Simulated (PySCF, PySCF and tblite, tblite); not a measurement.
# C₃H₁₁BrSi₂: conformers and averaged spectra, part 3 of 4

PySCF and tblite. Atoms count from 0. Earlier steps stand in the parts before.

### Step 10. Single-point energy, conformer 3: PBE0/def2-SVP in benzene

Job settings and geometry (Å):

```
{"job": {"xc": "PBE0", "basis": "def2-SVP", "solvent": "benzene", "kind": "sp"}, "charge": 0, "multiplicity": 1}
C     -1.187736     0.169567     1.404517
C     -1.095846     0.320042    -0.111057
C     -1.316296    -1.027510    -0.791880
Si     0.559816     1.109677    -0.638570
Si     2.312323    -0.253729     0.004862
Br     4.225106     0.710947    -0.634441
H     -2.160079    -0.228533     1.693432
H     -0.425037    -0.515560     1.774800
H     -1.055539     1.129284     1.900511
H     -1.901751     0.989696    -0.428697
H     -2.289859    -1.438425    -0.525919
H     -1.276630    -0.928159    -1.874949
H     -0.557063    -1.747288    -0.485803
H      0.544731     1.303289    -2.095601
H      0.665343     2.438336    -0.018594
H      2.535704    -0.447407     1.437375
H      2.415815    -1.572197    -0.619897
```

Standard output:

```text
coarse grid: 62888 points
cycle   1  E = -3272.8136663416  dE = -8.655e-01  |g| = 3.613e-01  |ddm| = 3.831e+00
cycle   2  E = -3272.8051656515  dE =  8.501e-03  |g| = 4.036e-01  |ddm| = 8.806e-01
cycle   3  E = -3272.8518574303  dE = -4.669e-02  |g| = 4.047e-02  |ddm| = 4.769e-01
cycle   4  E = -3272.8521608245  dE = -3.034e-04  |g| = 1.706e-02  |ddm| = 5.426e-02
cycle   5  E = -3272.8522350542  dE = -7.423e-05  |g| = 4.573e-03  |ddm| = 2.113e-02
cycle   6  E = -3272.8522391061  dE = -4.052e-06  |g| = 3.610e-04  |ddm| = 4.349e-03
final grid: 129648 points
cycle   7  E = -3272.8522522177  dE = -7.646e-08  |g| = 2.757e-04  |ddm| = 2.192e-03
cycle   8  E = -3272.8522522234  dE = -5.688e-09  |g| = 2.323e-04  |ddm| = 5.773e-04
cycle   9  E = -3272.8522522319  dE = -8.528e-09  |g| = 1.979e-05  |ddm| = 2.532e-04
cycle  10  E = -3272.8522522321  dE = -1.401e-10  |g| = 3.808e-06  |ddm| = 3.572e-05
converged SCF energy = -3272.8522522321
```

Run time: 10 s. Hardware: 1 thread of Arm Neoverse V1, shared host; peak memory 0.81 GiB.

This run: HOMO -7.64 eV, LUMO -0.63 eV; dipole 3.28 D.

### Step 11. Shieldings, conformer 4: mPW1PW91/pcSseg-1 in benzene

Job settings and geometry (Å):

```
{"job": {"xc": "mPW1PW91", "basis": "pcSseg-1", "solvent": "benzene", "kind": "nmr", "pop": false}, "charge": 0, "multiplicity": 1}
C     -2.057861    -0.863060    -0.207498
C     -0.768963    -0.326825     0.407084
C     -0.916286     1.157163     0.738425
Si     0.717810    -0.633864    -0.752763
Si     2.659279     0.113228     0.255015
Br     3.168140     2.161869    -0.481107
H     -2.900745    -0.707362     0.465296
H     -2.276202    -0.354510    -1.144493
H     -1.977116    -1.929180    -0.409861
H     -0.599630    -0.867292     1.347097
H     -1.084296     1.738026    -0.166720
H     -1.763369     1.319813     1.404039
H     -0.025137     1.545701     1.230114
H      0.834613    -2.074290    -1.021107
H      0.468340     0.042704    -2.032416
H      2.634838     0.317240     1.703550
H      3.879586    -0.627332    -0.053789
```

Standard output:

```text
coarse grid: 62888 points
cycle   1  E = -3273.9565631469  dE = -9.786e-01  |g| = 7.534e-01  |ddm| = 3.605e+00
cycle   2  E = -3273.9479730414  dE =  8.590e-03  |g| = 5.159e-01  |ddm| = 7.788e-01
cycle   3  E = -3273.9967567008  dE = -4.878e-02  |g| = 1.711e-01  |ddm| = 5.733e-01
cycle   4  E = -3274.0043581831  dE = -7.601e-03  |g| = 3.090e-02  |ddm| = 1.667e-01
cycle   5  E = -3274.0044983723  dE = -1.402e-04  |g| = 7.261e-03  |ddm| = 2.626e-02
cycle   6  E = -3274.0045110751  dE = -1.270e-05  |g| = 1.293e-03  |ddm| = 6.597e-03
cycle   7  E = -3274.0045113439  dE = -2.688e-07  |g| = 3.540e-04  |ddm| = 1.410e-03
final grid: 129648 points
cycle   8  E = -3274.0045025813  dE = -5.504e-08  |g| = 3.643e-04  |ddm| = 1.899e-03
cycle   9  E = -3274.0045025827  dE = -1.342e-09  |g| = 3.867e-04  |ddm| = 7.208e-04
cycle  10  E = -3274.0045026001  dE = -1.748e-08  |g| = 2.121e-05  |ddm| = 3.196e-04
cycle  11  E = -3274.0045026003  dE = -1.228e-10  |g| = 7.906e-06  |ddm| = 3.242e-05
converged SCF energy = -3274.0045026003

GIAO shielding tensors (ppm)
atom      isotropic    diamagn.    paramagn.     s11        s22        s33       span
  0 C      162.631     246.831     -84.200    146.871    154.421    186.602     39.731
  1 C      169.497     250.843     -81.346    164.158    170.261    174.072      9.914
  2 C      163.891     249.457     -85.566    149.914    157.756    184.003     34.090
  3 Si     402.241     881.492    -479.251    369.094    383.648    453.981     84.887
  4 Si     382.861     877.479    -494.618    329.390    381.061    438.133    108.743
  5 Br    2875.507    3125.372    -249.865   2763.041   2880.279   2983.203    220.162
  6 H       30.355      29.385       0.970     25.773     27.628     37.665     11.892
  7 H       30.750      30.277       0.473     26.868     29.186     36.196      9.328
  8 H       30.365      29.742       0.623     25.344     28.343     37.408     12.064
  9 H       30.556      32.947      -2.390     26.652     28.857     36.160      9.509
 10 H       30.728      31.653      -0.925     27.584     29.102     35.499      7.915
 11 H       30.381      30.619      -0.238     25.803     27.825     37.514     11.711
 12 H       30.241      31.815      -1.574     24.605     29.990     36.127     11.522
 13 H       27.785      30.174      -2.389     23.752     26.369     33.233      9.481
 14 H       28.038      30.238      -2.200     24.806     27.400     31.908      7.102
 15 H       26.436      28.663      -2.227     22.241     25.083     31.984      9.743
 16 H       26.479      27.439      -0.960     21.145     25.311     32.980     11.835
```

It took 29 s on 1 thread of Arm Neoverse V1, shared host; peak memory 1.1 GiB.

This run: HOMO -7.76 eV, LUMO -0.70 eV; dipole 2.91 D.

### Step 12. Single-point energy, conformer 4: PBE0/def2-SVP in benzene

Changed since step 11:

```diff
@@ -1,2 +1,2 @@
-{"job": {"xc": "mPW1PW91", "basis": "pcSseg-1", "solvent": "benzene", "kind": "nmr", "pop": false}, "charge": 0, "multiplicity": 1}
+{"job": {"xc": "PBE0", "basis": "def2-SVP", "solvent": "benzene", "kind": "sp"}, "charge": 0, "multiplicity": 1}
 C     -2.057861    -0.863060    -0.207498
```

Standard output:

```text
coarse grid: 62888 points
cycle   1  E = -3272.8130194905  dE = -8.679e-01  |g| = 3.624e-01  |ddm| = 3.832e+00
cycle   2  E = -3272.8014028765  dE =  1.162e-02  |g| = 4.173e-01  |ddm| = 8.895e-01
cycle   3  E = -3272.8515643466  dE = -5.016e-02  |g| = 4.065e-02  |ddm| = 4.910e-01
cycle   4  E = -3272.8518611871  dE = -2.968e-04  |g| = 1.672e-02  |ddm| = 5.023e-02
cycle   5  E = -3272.8519293010  dE = -6.811e-05  |g| = 4.548e-03  |ddm| = 1.966e-02
cycle   6  E = -3272.8519337338  dE = -4.433e-06  |g| = 3.353e-04  |ddm| = 4.427e-03
final grid: 129648 points
cycle   7  E = -3272.8519163980  dE = -5.289e-08  |g| = 2.822e-04  |ddm| = 2.133e-03
cycle   8  E = -3272.8519163965  dE =  1.518e-09  |g| = 2.832e-04  |ddm| = 5.796e-04
cycle   9  E = -3272.8519164126  dE = -1.607e-08  |g| = 2.550e-05  |ddm| = 3.023e-04
cycle  10  E = -3272.8519164127  dE = -1.842e-10  |g| = 4.396e-06  |ddm| = 3.032e-05
converged SCF energy = -3272.8519164127
```

It took 10 s on 1 thread of Arm Neoverse V1, shared host; peak memory 0.8 GiB.

Key values: HOMO -7.65 eV, LUMO -0.58 eV; dipole 2.81 D.

### Step 13. Shieldings, conformer 5: mPW1PW91/pcSseg-1 in benzene

Job settings and geometry (Å):

```
{"job": {"xc": "mPW1PW91", "basis": "pcSseg-1", "solvent": "benzene", "kind": "nmr", "pop": false}, "charge": 0, "multiplicity": 1}
C     -0.765030    -1.235119    -0.714712
C     -0.793148    -0.102449     0.310001
C     -2.128420     0.633650     0.247142
Si     0.665626     1.105869     0.053598
Si     2.687041    -0.014711     0.099805
Br     2.665453    -1.596948     1.683049
H     -0.839079    -0.842060    -1.727853
H      0.151939    -1.817506    -0.636441
H     -1.602500    -1.913116    -0.555542
H     -0.706495    -0.553571     1.305855
H     -2.174318     1.423728     0.993770
H     -2.272649     1.083566    -0.733698
H     -2.954178    -0.053287     0.428633
H      0.531799     1.768669    -1.251500
H      0.612922     2.143772     1.091944
H      3.056720    -0.791527    -1.082546
H      3.857319     0.773069     0.478585
```

Standard output:

```text
coarse grid: 62888 points
cycle   1  E = -3273.9583715447  dE = -9.824e-01  |g| = 7.532e-01  |ddm| = 3.604e+00
cycle   2  E = -3273.9498707436  dE =  8.501e-03  |g| = 5.152e-01  |ddm| = 7.733e-01
cycle   3  E = -3273.9982630104  dE = -4.839e-02  |g| = 1.707e-01  |ddm| = 5.707e-01
cycle   4  E = -3274.0058344107  dE = -7.571e-03  |g| = 3.129e-02  |ddm| = 1.663e-01
cycle   5  E = -3274.0059776823  dE = -1.433e-04  |g| = 7.178e-03  |ddm| = 2.617e-02
cycle   6  E = -3274.0059901163  dE = -1.243e-05  |g| = 1.301e-03  |ddm| = 6.758e-03
cycle   7  E = -3274.0059904104  dE = -2.941e-07  |g| = 3.282e-04  |ddm| = 1.440e-03
final grid: 129648 points
cycle   8  E = -3274.0058632463  dE = -1.208e-07  |g| = 3.468e-04  |ddm| = 2.789e-03
cycle   9  E = -3274.0058632473  dE = -9.859e-10  |g| = 3.785e-04  |ddm| = 7.441e-04
cycle  10  E = -3274.0058632665  dE = -1.918e-08  |g| = 2.505e-05  |ddm| = 3.136e-04
cycle  11  E = -3274.0058632666  dE = -1.269e-10  |g| = 1.243e-05  |ddm| = 4.110e-05
converged SCF energy = -3274.0058632666

GIAO shielding tensors (ppm)
atom      isotropic    diamagn.    paramagn.     s11        s22        s33       span
  0 C      164.060     249.525     -85.466    149.745    157.596    184.839     35.094
  1 C      171.559     250.767     -79.209    164.358    174.620    175.698     11.340
  2 C      163.139     246.779     -83.640    147.594    155.117    186.707     39.113
  3 Si     408.688     881.495    -472.808    367.383    385.475    473.205    105.822
  4 Si     382.893     877.653    -494.759    318.668    382.786    447.227    128.559
  5 Br    2918.164    3126.339    -208.175   2829.664   2951.225   2973.604    143.940
  6 H       30.836      31.660      -0.824     27.544     28.529     36.434      8.890
  7 H       30.282      31.925      -1.643     24.155     30.784     35.908     11.752
  8 H       30.421      30.764      -0.343     26.272     27.466     37.524     11.252
  9 H       30.233      33.116      -2.883     25.507     29.730     35.462      9.956
 10 H       30.336      29.758       0.578     25.276     28.356     37.376     12.100
 11 H       30.760      30.222       0.538     26.839     28.872     36.571      9.732
 12 H       30.325      29.457       0.868     25.730     27.632     37.612     11.882
 13 H       28.186      30.276      -2.090     24.830     26.544     33.185      8.355
 14 H       27.815      30.106      -2.291     24.090     26.009     33.345      9.255
 15 H       26.377      28.253      -1.875     21.832     24.764     32.536     10.703
 16 H       26.476      27.309      -0.834     21.226     25.109     33.092     11.866
```

It took 28 s on 1 thread of Arm Neoverse V1, shared host; peak memory 1.1 GiB.

Key values: HOMO -7.85 eV, LUMO -0.70 eV; dipole 2.32 D.

### Step 14. Single-point energy, conformer 5: PBE0/def2-SVP in benzene

Changed since step 13:

```diff
@@ -1,2 +1,2 @@
-{"job": {"xc": "mPW1PW91", "basis": "pcSseg-1", "solvent": "benzene", "kind": "nmr", "pop": false}, "charge": 0, "multiplicity": 1}
+{"job": {"xc": "PBE0", "basis": "def2-SVP", "solvent": "benzene", "kind": "sp"}, "charge": 0, "multiplicity": 1}
 C     -0.765030    -1.235119    -0.714712
```

Standard output:

```text
coarse grid: 62888 points
cycle   1  E = -3272.8152290538  dE = -8.720e-01  |g| = 3.605e-01  |ddm| = 3.832e+00
cycle   2  E = -3272.8036695584  dE =  1.156e-02  |g| = 4.146e-01  |ddm| = 8.867e-01
cycle   3  E = -3272.8533149418  dE = -4.965e-02  |g| = 4.134e-02  |ddm| = 4.912e-01
cycle   4  E = -3272.8536217652  dE = -3.068e-04  |g| = 1.682e-02  |ddm| = 5.038e-02
cycle   5  E = -3272.8536900579  dE = -6.829e-05  |g| = 4.521e-03  |ddm| = 1.941e-02
cycle   6  E = -3272.8536944347  dE = -4.377e-06  |g| = 3.892e-04  |ddm| = 4.421e-03
final grid: 129648 points
cycle   7  E = -3272.8535430012  dE = -1.119e-07  |g| = 3.015e-04  |ddm| = 2.867e-03
cycle   8  E = -3272.8535430025  dE = -1.253e-09  |g| = 2.877e-04  |ddm| = 6.582e-04
cycle   9  E = -3272.8535430212  dE = -1.869e-08  |g| = 3.336e-05  |ddm| = 3.158e-04
cycle  10  E = -3272.8535430215  dE = -3.029e-10  |g| = 4.853e-06  |ddm| = 4.284e-05
converged SCF energy = -3272.8535430215
```

Run time: 10 s. Hardware: 1 thread of Arm Neoverse V1, shared host; peak memory 0.81 GiB.

This run: HOMO -7.74 eV, LUMO -0.56 eV; dipole 2.21 D.

### Step 15. Boltzmann average: properties at mPW1PW91/pcSseg-1 in benzene

Job settings and geometry (Å):

```
{"job": {"study": "conf", "smiles": "CC(C)[SiH2][SiH2]Br", "search": {"seed": 532, "n_embed": 90, "ff_keep": 18, "window": 5.0, "nmax": 8, "temps": [298.15, 320, 450, 500, 800], "t_ref": 298.15, "order": 0.002, "w0": 100.0}, "level": {"nmr": {"xc": "mPW1PW91", "basis": "pcSseg-1", "solvent": "benzene"}, "sp": {"xc": "PBE0", "basis": "def2-SVP", "solvent": "benzene"}}, "kind": "conf"}, "charge": 0, "multiplicity": 1}
C     -0.765030    -1.235119    -0.714712
C     -0.793148    -0.102449     0.310001
C     -2.128420     0.633650     0.247142
Si     0.665626     1.105869     0.053598
Si     2.687041    -0.014711     0.099805
Br     2.665453    -1.596948     1.683049
H     -0.839079    -0.842060    -1.727853
H      0.151939    -1.817506    -0.636441
H     -1.602500    -1.913116    -0.555542
H     -0.706495    -0.553571     1.305855
H     -2.174318     1.423728     0.993770
H     -2.272649     1.083566    -0.733698
H     -2.954178    -0.053287     0.428633
H      0.531799     1.768669    -1.251500
H      0.612922     2.143772     1.091944
H      3.056720    -0.791527    -1.082546
H      3.857319     0.773069     0.478585
```

Standard output:

```text
conformer  sym    E(xTB)   E(DFT)   G(298.15 K)  weight  dipole/D
    1     C1      0.348    1.091    0.743   0.1690    2.870
    2     C1      0.150    1.416    1.366   0.0590    3.321
    3     Cs      0.000    0.962    1.224   0.0751    3.284
    4     C1      0.555    1.179    1.029   0.1044    2.815
    5     C1      0.625    0.000    0.000   0.5924    2.207

mean shielding (ppm) by class
class atoms        298.15 K      320 K      450 K      500 K      800 K
  0 C  0,2          163.592    163.591    163.585    163.584    163.583
  1 C  1             171.07     171.03    170.867    170.827    170.703
  2 Si 3            405.775    405.538     404.58    404.348    403.614
  3 Si 4            383.608    383.663    383.883    383.935    384.098
  4 Br 5           2906.762    2905.79   2901.778   2900.777   2897.427
  5 H  6,7,8         30.516     30.518     30.525     30.527     30.531
  6 H  9             30.321     30.328     30.358     30.365     30.388
  7 H  13,14         27.919     27.912     27.888     27.882     27.865
  8 H  15,16          26.42      26.42     26.419     26.419     26.419
```

The search (ETKDG and KDG, MMFF94s, GFN2-xTB) embedded 90 structures, kept 5 distinct ones after the force field and 5 after xTB; 5 were carried on (window 5.0 kcal/mol at the search's own energies). Energies: PBE0/def2-SVP in benzene with D3(BJ).

Conformer by conformer (298 K):

```
no.  group  mirror pair  ΔE xTB  ΔE DFT    ΔG  weight (%)  μ (D)  C0–C1–Si3–Si4 (°)  C1–Si3–Si4–Br5 (°)     A, B, C (GHz)
  1     C1          yes    0.35    1.09  0.74        16.9   2.87                 65                 102  2.77, 0.62, 0.58
  2     C1          yes    0.15    1.42  1.37         5.9   3.32                -56                -168  4.54, 0.48, 0.45
  3     Cs           no    0.00    0.96  1.22         7.5   3.28                 62                 180  3.89, 0.51, 0.50
  4     C1          yes    0.56    1.18  1.03        10.4   2.81               -178                 -97  2.99, 0.59, 0.54
  5     C1          yes    0.62    0.00  0.00        59.2   2.21                -56                 -40  2.39, 0.69, 0.60
```

Energies in kcal/mol. ΔG holds xTB vibrations and rotation, symmetry numbers and mirror pairs.

Weights (%) by temperature:

```csv
no.,298 K,320 K,450 K,500 K,800 K
5,59.2,56.0,42.7,39.6,29.5
1,16.9,18.2,23.5,24.8,29.0
4,10.4,11.4,15.2,16.2,19.4
3,7.5,7.9,9.2,9.4,9.7
2,5.9,6.5,9.4,10.1,12.4
```

How the weights hang on the way they are made:

```
                                  scheme    5   1   4   3   2  mean μ (D)
                         DFT free energy   59  17  10   8   6        2.53
            DFT energy, symmetry counted   67  11   9   7   6        2.47
                        DFT energy alone   63  10   9  12   6        2.52
            xTB energy, symmetry counted   14  22  15  19  30        2.99
                         xTB free energy   10  30  15  19  25        2.99
                   lowest conformer only  100   0   0   0   0        2.21
                           equal weights   20  20  20  20  20        2.90
conformers found from three starts alone   85   0  15   0   0        2.30
```

Shifts against references run at the same level (13C TMS 186.5, 1H TMS 31.75, 29Si TMS 347.8 ppm of shielding), by class of atoms, at 298 K:

```
                atoms                             environment     no. 5     no. 1     no. 4   average
               C0, C2                           methyl carbon      22.9      22.2      23.2      22.9
                   C1                     sp3 CH bonded to Si      14.9      15.3      17.0      15.4
             H15, H16  hydrogen on a silicon bonded to Br, Si      5.33      5.34      5.30      5.33
             H13, H14   hydrogen on a silicon bonded to C, Si      3.75      4.02      3.84      3.84
                   H9      hydrogen on an sp3 CH bonded to Si      1.52      1.43      1.20      1.43
H6, H7, H8 and 3 more             hydrogen on a methyl carbon      1.26      1.21      1.28      1.24
                  Si4           silicon bonded to Br, Si, 2 H     -35.1     -37.9     -35.1     -35.8
                  Si3            silicon bonded to C, Si, 2 H     -60.9     -53.5     -54.4     -58.0
                  Br5                    bromine bonded to Si  2918 (σ)  2870 (σ)  2876 (σ)  2907 (σ)
```

Effective distances for nuclear Overhauser effects, ⟨r⁻⁶⟩^(−1/6) over all pairs of two classes (Å): H6···H9 2.59; H9···H13 3.16; H6···H13 3.49; H13···H15 3.83; H6···H15 4.11; H9···H15 4.46.

### Step 16. Shieldings, conformer 1: KT3/6-31G*

Job settings and geometry (Å):

```
{"job": {"xc": "KT3", "basis": "6-31G*", "kind": "nmr", "pop": false}, "charge": 0, "multiplicity": 1}
C     -1.281558    -1.123547     0.793255
C     -0.977399     0.345569     0.413442
C     -1.353141     0.578147    -1.069589
Si     0.841496     0.849333     0.821715
Si     2.444238    -0.355941    -0.375277
Br     2.506067     0.300593    -2.523006
H     -1.080149    -1.299146     1.852101
H     -2.330804    -1.355431     0.601421
H     -0.667479    -1.813284     0.209348
H     -1.672741     0.967234     1.007919
H     -2.408414     0.351409    -1.232620
H     -1.178110     1.617267    -1.356134
H     -0.760477    -0.061992    -1.726695
H      0.917489     2.292001     0.574408
H      0.957570     0.737956     2.278005
H      3.808689    -0.218473     0.124735
H      2.227724    -1.799666    -0.402937
```

Standard output:

```text
coarse grid: 62888 points
cycle   1  E = -3289.4302170008  dE = -9.691e-01  |g| = 5.649e-01  |ddm| = 3.507e+00
cycle   2  E = -3289.3146082526  dE =  1.156e-01  |g| = 8.502e-01  |ddm| = 1.673e+00
cycle   3  E = -3289.5129592318  dE = -1.984e-01  |g| = 9.901e-02  |ddm| = 1.116e+00
cycle   4  E = -3289.5158556323  dE = -2.896e-03  |g| = 2.917e-02  |ddm| = 1.575e-01
cycle   5  E = -3289.5160614657  dE = -2.058e-04  |g| = 8.489e-03  |ddm| = 3.314e-02
cycle   6  E = -3289.5160809512  dE = -1.949e-05  |g| = 1.399e-03  |ddm| = 1.181e-02
cycle   7  E = -3289.5160815226  dE = -5.714e-07  |g| = 4.952e-04  |ddm| = 2.897e-03
final grid: 129648 points
cycle   8  E = -3289.5160368652  dE =  5.546e-09  |g| = 8.129e-04  |ddm| = 2.966e-03
cycle   9  E = -3289.5160365390  dE =  3.263e-07  |g| = 1.302e-03  |ddm| = 3.109e-03
cycle  10  E = -3289.5160370777  dE = -5.387e-07  |g| = 5.820e-05  |ddm| = 1.911e-03
cycle  11  E = -3289.5160370788  dE = -1.060e-09  |g| = 1.002e-05  |ddm| = 8.229e-05
cycle  12  E = -3289.5160370788  dE = -3.638e-11  |g| = 3.580e-06  |ddm| = 1.718e-05
converged SCF energy = -3289.5160370788

GIAO shielding tensors (ppm)
atom      isotropic    diamagn.    paramagn.     s11        s22        s33       span
  0 C      169.213     249.999     -80.786    155.662    161.978    189.998     34.336
  1 C      169.706     242.002     -72.296    167.517    169.273    172.327      4.810
  2 C      168.663     250.019     -81.356    156.568    161.652    187.770     31.202
  3 Si     451.762     882.845    -431.083    426.745    435.797    492.743     65.998
  4 Si     428.494     880.019    -451.524    370.513    410.128    504.842    134.329
  5 Br    2833.717    3126.175    -292.458   2721.853   2835.510   2943.788    221.935
  6 H       31.026      31.091      -0.065     26.764     29.189     37.126     10.362
  7 H       31.144      31.151      -0.006     27.230     28.761     37.442     10.213
  8 H       31.280      32.241      -0.961     27.225     31.326     35.289      8.064
  9 H       30.436      30.262       0.174     27.188     27.646     36.474      9.285
 10 H       31.175      31.242      -0.067     27.011     29.006     37.509     10.498
 11 H       30.843      31.199      -0.356     27.217     29.246     36.067      8.851
 12 H       31.159      32.223      -1.065     26.538     31.283     35.655      9.117
 13 H       28.404      30.569      -2.165     25.306     26.571     33.336      8.030
 14 H       28.526      30.554      -2.027     24.739     26.646     34.194      9.455
 15 H       27.411      27.858      -0.447     22.474     25.945     33.812     11.338
 16 H       27.264      29.930      -2.666     23.363     25.853     32.576      9.213
```

It took 27 s on 1 thread of Arm Neoverse V1, shared host; peak memory 0.98 GiB.

In short: HOMO -6.73 eV, LUMO -1.61 eV; dipole 1.93 D.

(Continued in part 4 of 4.)
